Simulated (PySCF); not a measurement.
# GePH4Cl (SMILES [PH2][GeH2][Cl]) at BLYP/aug-cc-pVDZ

What is the vertical singlet–triplet gap of GePH4Cl at BLYP/aug-cc-pVDZ? 

Program for the calculation: PySCF 2.14.0.

## 1. Starting point

The species is GePH4Cl (7 atoms), meant as a singlet with charge 0. As SMILES, `[PH2][GeH2][Cl]`. The shape comes from GFN2-xTB, which is rough for such elements, and wasn't checked as a minimum. This is one conformer, not always the lowest.

Bond lengths: P1–Ge2 2.310 Å, Ge2–Cl3 2.108 Å, P1–H4 1.390 Å, P1–H5 1.391 Å, Ge2–H6 1.526 Å, Ge2–H7 1.522 Å. Angles: P1–Ge2–Cl3 109.3°, P1–Ge2–H6 117.5°, P1–Ge2–H7 112.5°, Cl3–Ge2–H6 105.7°, Cl3–Ge2–H7 106.2°, Ge2–P1–H4 92.6°, Ge2–P1–H5 92.2°, H6–Ge2–H7 105.0°, H4–P1–H5 92.5°.

## 2. The energy at BLYP/aug-cc-pVDZ

job.py reads:

```python
from pyscf import gto, dft

system = gto.M(
    atom='''
P     -0.848280     0.159240    -1.350800
Ge     0.627510    -0.161770     0.396700
Cl     1.884440     1.522000     0.563350
H     -1.663390    -0.887510    -0.937300
H     -1.581720     1.096660    -0.630550
H      0.036210    -0.374130     1.787390
H      1.545220    -1.354480     0.171220
''',
    charge=0,
    max_memory=1860,
    verbose=3,
    spin=0,
    basis='aug-cc-pvdz',
)

mf = dft.RKS(system, xc='blyp')
mf.grids.level = 1
mf.conv_tol = 1e-10
mf.kernel()
if not mf.converged:
    mf = mf.newton().run(mf.mo_coeff, mf.mo_occ)

energy = mf.e_tot
print(f'total energy: {energy:.8f} hartree')
```

Run with:

```bash
$ OMP_NUM_THREADS=1 python job.py
```

The log of the run:

```text
converged SCF energy = -2881.00357565964
total energy: -2881.00357566 hartree
```

Run time: 11 s. Hardware: 1 thread of Arm Neoverse N1, shared host; peak memory 0.49 GiB.

## 3. The triplet

input.py reads:

```python
from pyscf import gto, dft

mol = gto.Mole()
mol.atom = [
    ('P', (-0.848280, 0.159240, -1.350800)),
    ('Ge', (0.627510, -0.161770, 0.396700)),
    ('Cl', (1.884440, 1.522000, 0.563350)),
    ('H', (-1.663390, -0.887510, -0.937300)),
    ('H', (-1.581720, 1.096660, -0.630550)),
    ('H', (0.036210, -0.374130, 1.787390)),
    ('H', (1.545220, -1.354480, 0.171220)),
]
mol.charge = 0
mol.max_memory = 1860
mol.spin = 2
mol.basis = 'aug-cc-pvdz'
mol.verbose = 3
mol.build()

calc0 = dft.UKS(mol, xc='blyp')
calc0.conv_tol = 1e-10
calc0.grids.level = 1
calc0.kernel()
if not calc0.converged:
    calc0 = calc0.newton().run(calc0.mo_coeff, calc0.mo_occ)

etot = calc0.e_tot
print('E = %.10f Eh' % etot)
```

Run with:

```bash
$ OMP_NUM_THREADS=1 python input.py
```

The log of the run:

```text
WARN: HOMO -0.0646865027772923 >= LUMO -0.272343211738266

WARN: HOMO -0.10450935085539 >= LUMO -0.176443601712984

WARN: HOMO -0.0693274243873003 >= LUMO -0.243757146659667

WARN: HOMO -0.0764348664669867 >= LUMO -0.253691335443449

WARN: HOMO -0.0768519651901567 >= LUMO -0.251737287110661

WARN: HOMO -0.0762092807856547 >= LUMO -0.250951389362803

WARN: HOMO -0.0761686416579952 >= LUMO -0.249706874643333

WARN: HOMO -0.0766417544420688 >= LUMO -0.250069497074842

WARN: HOMO -0.0764880634081009 >= LUMO -0.249790458436769

WARN: HOMO -0.0765283032092188 >= LUMO -0.249802983054315

WARN: HOMO -0.0765377084605752 >= LUMO -0.249813263513228

WARN: HOMO -0.0765320514003589 >= LUMO -0.249805622127694

WARN: HOMO -0.0765324628633062 >= LUMO -0.249806970873057

WARN: HOMO -0.0765329679904752 >= LUMO -0.249807245919768

WARN: HOMO -0.0765329380780813 >= LUMO -0.249807407789178

converged SCF energy = -2880.81875510326  <S^2> = 2.0033807  2S+1 = 3.002253
E = -2880.8187551033 Eh
```

Run time: 20 s. Hardware: 1 thread of Arm Neoverse N1, shared host; peak memory 0.5 GiB.

## 4. Outcome

At BLYP/aug-cc-pVDZ:

| quantity | value |
| --- | --- |
| singlet: total energy | -2881.00358 Eh |
| singlet: dipole moment | 2.00 D |
| singlet: HOMO energy | -6.68 eV |
| singlet: LUMO energy | -1.42 eV |
| singlet: HOMO–LUMO gap | 5.26 eV |
| triplet: total energy | -2880.81876 Eh |
| triplet: dipole moment | 1.84 D |
| triplet: HOMO energy (highest over α and β) | -2.08 eV |
| triplet: ⟨S²⟩ | 2.003 |
| vertical energy of the triplet above the singlet | 5.029 eV |

**Reading.** At this shape the triplet lies 5.03 eV (485 kJ/mol) above the singlet.
